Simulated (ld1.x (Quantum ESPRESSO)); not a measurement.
**Pseudopotential generation for tantalum: ultrasoft, PBEsol**

Task: generate the file, and judge it by its errors in other configurations, its logarithmic derivatives, its ghosts and its cutoff.

Program: ld1.x (Quantum ESPRESSO) 7.5. Reference atom: PBEsol, fully relativistic, spherical and spin-unpolarised. All values are calculated.

**1. The design**

Typed settings, in words:

- element: tantalum (Ta, Z = 73)
- type: ultrasoft
- frozen core: [Xe] 4f14
- valence charge: 5
- reference configuration: 5d3 6s1.5 6p0 (charge +0.5)
- partial waves: 6s (bound): rcut 2.25, rcutus 2.90 bohr; 6s channel at 2.35 Ry: rcut 2.25, rcutus 2.90 bohr; 6p (bound, empty): rcut 2.45, rcutus 3.15 bohr; 6p channel at 4 Ry: rcut 2.45, rcutus 3.15 bohr; 5d (bound): rcut 2.55, rcutus 2.75 bohr; 5d channel at -0.15 Ry: rcut 2.55, rcutus 2.75 bohr
- local potential: all-electron potential smoothed inside 2.25 bohr (lloc = -2)
- core correction: not asked for
- augmentation charge: built from norm-conserving waves at rcut, not smoothed further

An earlier all-electron run gives the scale for the radii.

All-electron outer shells of the reference configuration (PBEsol, scalar-relativistic, ld1.x):

| shell | level (eV) | outermost node (bohr) | outermost maximum (bohr) |
| --- | --- | --- | --- |
| 5p | -42.88 | 0.58 | 1.13 |
| 4f | -28.19 | – | 0.44 |
| 6s | -8.48 | 1.32 | 2.71 |
| 5d | -6.95 | 0.65 | 1.58 |
| 6p | -3.87 | 1.59 | 3.61 |

**2. Generation**

File Ta.in:

```
 &input
   title='Ta', zed=73., rel=2, dft='PBESOL', iswitch=3,
   config='[Xe] 4f14 5d3 6s1.5 6p0', rel_dist='average',
   nld=5, rlderiv=3.40, eminld=-3.0, emaxld=5.0, deld=0.02
 /
 &inputp
   pseudotype=3, tm=.true., lloc=-2, rcloc=2.25,
   nlcc=.false.,
   file_pseudopw='Ta.UPF', file_wfcaegen='ae.wfc', file_wfcncgen='nc.wfc', file_beta='beta', file_chi='chi', file_wfcusgen='us.wfc'
 /
6
6S  1  0   1.50   0.00  2.25  2.90  0.0
6S  1  0   0.00   2.35  2.25  2.90  0.0
6P  2  1   0.00   0.00  2.45  3.15  0.0
6P  2  1   0.00   4.00  2.45  3.15  0.0
5D  3  2   3.00   0.00  2.55  2.75  0.0
5D  3  2   0.00  -0.15  2.55  2.75  0.0
 &test
   configts(1)='5d3 6s1.5 6p0'
 /
```

Command:

```bash
$ ld1.x < Ta.in > Ta.out
```

What the program wrote to Ta.out (without the banner and most projector matrices):

```text
     Program LD1 v.7.5
     --------------------------- All-electron run ----------------------------

     Ta
     dirac relativistic calculation

     atomic number is 73.00
     dft =PBESOL   lsd =0 sic =0 latt =0  beta=0.20 tr2=1.0E-14
     Exchange-correlation= PBESOL
                           (   1   4  10   8   0   0   0)
     mesh =1273 r(mesh) = 100.43799 a.u. xmin = -7.00 dx = 0.01250
     1 Ry =  13.60569312 eV, c = 137.03599908

     n l j   nl                  e(Ry)          e(Ha)          e(eV)
     Spin orbit split results
     1 0 0.5 1S 1( 2.00)     -4943.3605     -2471.6802    -67257.8456
     2 0 0.5 2S 1( 2.00)      -848.9813      -424.4907    -11550.9793
     2 1 0.5 2P 1( 2.00)      -811.3746      -405.6873    -11039.3143
     2 1 1.5 2P 1( 4.00)      -718.0618      -359.0309     -9769.7289
     3 0 0.5 3S 1( 2.00)      -194.6530       -97.3265     -2648.3888
     3 1 0.5 3P 1( 2.00)      -177.9485       -88.9743     -2421.1127
     3 1 1.5 3P 1( 4.00)      -157.8624       -78.9312     -2147.8271
     4 0 0.5 4S 1( 2.00)       -39.8631       -19.9315      -542.3650
     4 1 0.5 4P 1( 2.00)       -32.9814       -16.4907      -448.7346
     4 1 1.5 4P 1( 4.00)       -28.3500       -14.1750      -385.7210
     3 2 1.5 3D 1( 4.00)      -129.6649       -64.8324     -1764.1807
     3 2 2.5 3D 1( 6.00)      -125.2889       -62.6445     -1704.6427
     5 0 0.5 5S 1( 2.00)        -5.6091        -2.8045       -76.3151
     5 1 0.5 5P 1( 2.00)        -3.6154        -1.8077       -49.1903
     5 1 1.5 5P 1( 4.00)        -2.9703        -1.4851       -40.4128
     4 2 1.5 4D 1( 4.00)       -17.0460        -8.5230      -231.9222
     4 2 2.5 4D 1( 6.00)       -16.1952        -8.0976      -220.3474
     4 3 2.5 4F 1( 6.00)        -2.1473        -1.0736       -29.2155
     4 3 3.5 4F 1( 8.00)        -2.0016        -1.0008       -27.2326
     5 2 1.5 5D 1( 1.20)        -0.5382        -0.2691        -7.3226
     5 2 2.5 5D 1( 1.80)        -0.4931        -0.2466        -6.7092
     6 0 0.5 6S 1( 1.50)        -0.6233        -0.3116        -8.4804
     6 1 0.5 6P 1( 0.00)        -0.3168        -0.1584        -4.3104
     6 1 1.5 6P 1( 0.00)        -0.2728        -0.1364        -3.7121
     Averaged results
     1 0     1S 1( 2.00)     -4943.3605     -2471.6802    -67257.8456
     2 0     2S 1( 2.00)      -848.9813      -424.4907    -11550.9793
     2 1     2P 1( 6.00)      -749.1661      -374.5830    -10192.9240
     3 0     3S 1( 2.00)      -194.6530       -97.3265     -2648.3888
     3 1     3P 1( 6.00)      -164.5578       -82.2789     -2238.9223
     4 0     4S 1( 2.00)       -39.8631       -19.9315      -542.3650
     4 1     4P 1( 6.00)       -29.8938       -14.9469      -406.7255
     3 2     3D 1(10.00)      -127.0393       -63.5197     -1728.4579
     5 0     5S 1( 2.00)        -5.6091        -2.8045       -76.3151
     5 1     5P 1( 6.00)        -3.1853        -1.5927       -43.3386
     4 2     4D 1(10.00)       -16.5355        -8.2678      -224.9773
     4 3     4F 1(14.00)        -2.0640        -1.0320       -28.0824
     5 2     5D 1( 3.00)        -0.5112        -0.2556        -6.9546
     6 0     6S 1( 1.50)        -0.6233        -0.3116        -8.4804
     6 1     6P 1( 0.00)        -0.2875        -0.1437        -3.9115

     final scf error:  3.7E-15 reached in  27 iterations

     Etot =  -31242.209198 Ry,  -15621.104599 Ha, -425071.910835 eV

     Ekin =   35076.918229 Ry,   17538.459114 Ha,  477245.785123 eV
     Encl =  -77921.511823 Ry,  -38960.755911 Ha,-1060176.177538 eV
     Eh   =   12227.465249 Ry,    6113.732625 Ha,  166363.139851 eV
     Exc  =    -625.080854 Ry,    -312.540427 Ha,   -8504.658271 eV

     normalization and overlap integrals

     s(1S/1S) =  1.000000  <r> =   0.0187  <r2> =    0.0005  r(max) =   0.0116
     s(2S/2S) =  1.000000  <r> =   0.0783  <r2> =    0.0073  r(max) =   0.0670
     s(2P/2P) =  1.000000  <r> =   0.0649  <r2> =    0.0052  r(max) =   0.0503
     s(2P/2P) =  1.000000  <r> =   0.0727  <r2> =    0.0064  r(max) =   0.0570
     s(3S/3S) =  1.000000  <r> =   0.2044  <r2> =    0.0479  r(max) =   0.1891
     s(3P/3P) =  1.000000  <r> =   0.1943  <r2> =    0.0440  r(max) =   0.1776
     s(3P/3P) =  1.000000  <r> =   0.2089  <r2> =    0.0506  r(max) =   0.1915
     s(4S/4S) =  1.000000  <r> =   0.4587  <r2> =    0.2379  r(max) =   0.4315
     s(4P/4P) =  1.000000  <r> =   0.4645  <r2> =    0.2459  r(max) =   0.4315
     s(4P/4P) =  1.000000  <r> =   0.4977  <r2> =    0.2820  r(max) =   0.4593
     s(3D/3D) =  1.000000  <r> =   0.1830  <r2> =    0.0393  r(max) =   0.1491
     s(3D/3D) =  1.000000  <r> =   0.1875  <r2> =    0.0412  r(max) =   0.1529
     s(5S/5S) =  1.000000  <r> =   1.1010  <r2> =    1.3639  r(max) =   0.9847
     s(5P/5P) =  1.000000  <r> =   1.2203  <r2> =    1.6910  r(max) =   1.0613
     s(5P/5P) =  1.000000  <r> =   1.3278  <r2> =    2.0046  r(max) =   1.1584
     s(4D/4D) =  1.000000  <r> =   0.5166  <r2> =    0.3097  r(max) =   0.4536
     s(4D/4D) =  1.000000  <r> =   0.5281  <r2> =    0.3235  r(max) =   0.4651
     s(4F/4F) =  1.000000  <r> =   0.6340  <r2> =    0.5116  r(max) =   0.4369
     s(4F/4F) =  1.000000  <r> =   0.6450  <r2> =    0.5309  r(max) =   0.4424
     s(5D/5D) =  1.000000  <r> =   2.1193  <r2> =    5.4467  r(max) =   1.5443
     s(5D/5D) =  1.000000  <r> =   2.2096  <r2> =    5.9350  r(max) =   1.6033
     s(6S/6S) =  1.000000  <r> =   3.1648  <r2> =   11.3440  r(max) =   2.7102
     s(6P/6P) =  1.000000  <r> =   4.0857  <r2> =   19.1243  r(max) =   3.3941
     s(6P/6P) =  1.000000  <r> =   4.4536  <r2> =   22.7082  r(max) =   3.7045

     ------------------------ End of All-electron run ------------------------

     --------------------- Generating US pseudopotential ---------------------

      Generating local potential from pseudized AE potential:
      Matching radius rcloc =   2.2500
      Enforcing V''(0)=0 (lloc=-2)

      Local pseudo, rcloc= 2.247 Estimated cut-off energy=     6.45 Ry

     Fully relativistic calculation: |psi|^2

     Wfc 6S LC norm =  0.99995159 SC norm =  0.00004694 missing  0.00000147

     Wfc 6P LC norm =  0.99997189 SC norm =  0.00002796 missing  0.00000015

     Wfc 6P LC norm =  0.99997607 SC norm =  0.00002104 missing  0.00000289

     Wfc 5D LC norm =  0.99988820 SC norm =  0.00011177 missing  0.00000003

     Wfc 5D LC norm =  0.99989699 SC norm =  0.00010179 missing  0.00000122

      Wfc   6S  rcut= 2.247  Using Troullier-Martins method
      Wfc-us  6S rcutus= 2.885  Estimated cut-off energy=     5.46 Ry

      Wfc   6S  rcut= 2.247  Using Troullier-Martins method
      Wfc-us  6S rcutus= 2.885  Estimated cut-off energy=    11.68 Ry

      Wfc   6P  rcut= 2.422  Using Troullier-Martins method
      Wfc-us  6P rcutus= 3.188  Estimated cut-off energy=     7.25 Ry

      Wfc   6P  rcut= 2.422  Using Troullier-Martins method
      Wfc-us  6P rcutus= 3.188  Estimated cut-off energy=     7.10 Ry

      Wfc   6P  rcut= 2.422  Using Troullier-Martins method
      Wfc-us  6P rcutus= 3.188  Estimated cut-off energy=     7.05 Ry

      Wfc   6P  rcut= 2.422  Using Troullier-Martins method
      Wfc-us  6P rcutus= 3.188  Estimated cut-off energy=    16.07 Ry

      Wfc   5D  rcut= 2.546  Using Troullier-Martins method
      Wfc-us  5D rcutus= 2.744  Estimated cut-off energy=    15.49 Ry

      Wfc   5D  rcut= 2.546  Using Troullier-Martins method
      Wfc-us  5D rcutus= 2.744  Estimated cut-off energy=    15.42 Ry

      Wfc   5D  rcut= 2.546  Using Troullier-Martins method
      Wfc-us  5D rcutus= 2.744  Estimated cut-off energy=    19.13 Ry

      Wfc   5D  rcut= 2.546  Using Troullier-Martins method
      Wfc-us  5D rcutus= 2.744  Estimated cut-off energy=    18.01 Ry

     ------------------- End of pseudopotential generation -------------------

     [... the all-electron block is printed once more ...]


     Computing logarithmic derivative in   3.41545
     Message from routine run_pseudo:
     Warning: convergence not achieved
     Computing logarithmic derivative in   3.41545
     Computing the partial wave expansion
     R is outside the sphere for l=    0 j= 0.50
     R is outside the sphere for l=    0 j= 0.50
     R is outside the sphere for l=    1 j= 0.50
     R is outside the sphere for l=    1 j= 0.50
     R is outside the sphere for l=    1 j= 1.50
     R is outside the sphere for l=    1 j= 1.50
     R is outside the sphere for l=    2 j= 1.50
     R is outside the sphere for l=    2 j= 1.50
     R is outside the sphere for l=    2 j= 2.50
     R is outside the sphere for l=    2 j= 2.50

     ---------------------- Testing the pseudopotential ----------------------

     Ta
     dirac relativistic calculation

     atomic number is 73.00   valence charge is  5.00
     dft =PBESOL   lsd =0 sic =0 latt =0  beta=0.20 tr2=1.0E-14
     mesh =1273 r(mesh) = 100.43799 xmin = -7.00 dx = 0.01250

     n l  j  nl             e AE (Ry)       e PS (Ry)    De AE-PS (Ry)
     3 2 1.5 5D   1( 1.20)       -0.53820       -0.53820       -0.00000
     3 2 2.5 5D   1( 1.80)       -0.49312       -0.49312        0.00000
     1 0 0.5 6S   1( 1.50)       -0.62330       -0.62330        0.00000
     2 1 0.5 6P   1( 0.00)       -0.31681       -0.31681       -0.00000
     2 1 1.5 6P   1( 0.00)       -0.27283       -0.27283        0.00000

     eps = 3.3E-10  iter =201

     Etot =  -31242.209198 Ry,  -15621.104599 Ha, -425071.910835 eV
     Etotps =    -9.128927 Ry,      -4.564464 Ha,    -124.205386 eV

     Ekin =       5.173610 Ry,       2.586805 Ha,      70.390549 eV
     Encl =     -20.831379 Ry,     -10.415689 Ha,    -283.425348 eV
     Ehrt =       7.325605 Ry,       3.662803 Ha,      99.669936 eV
     Ecxc =      -2.217141 Ry,      -1.108571 Ha,     -30.165743 eV
     Epseu=       1.420377 Ry,       0.710189 Ha,      19.325220 eV

     ---------------------- End of pseudopotential test ----------------------
```

Wall time 4.7 s (1 thread, shared host). This counts the later configuration tests of the new file too.

(Continued in part 2 of 2.)
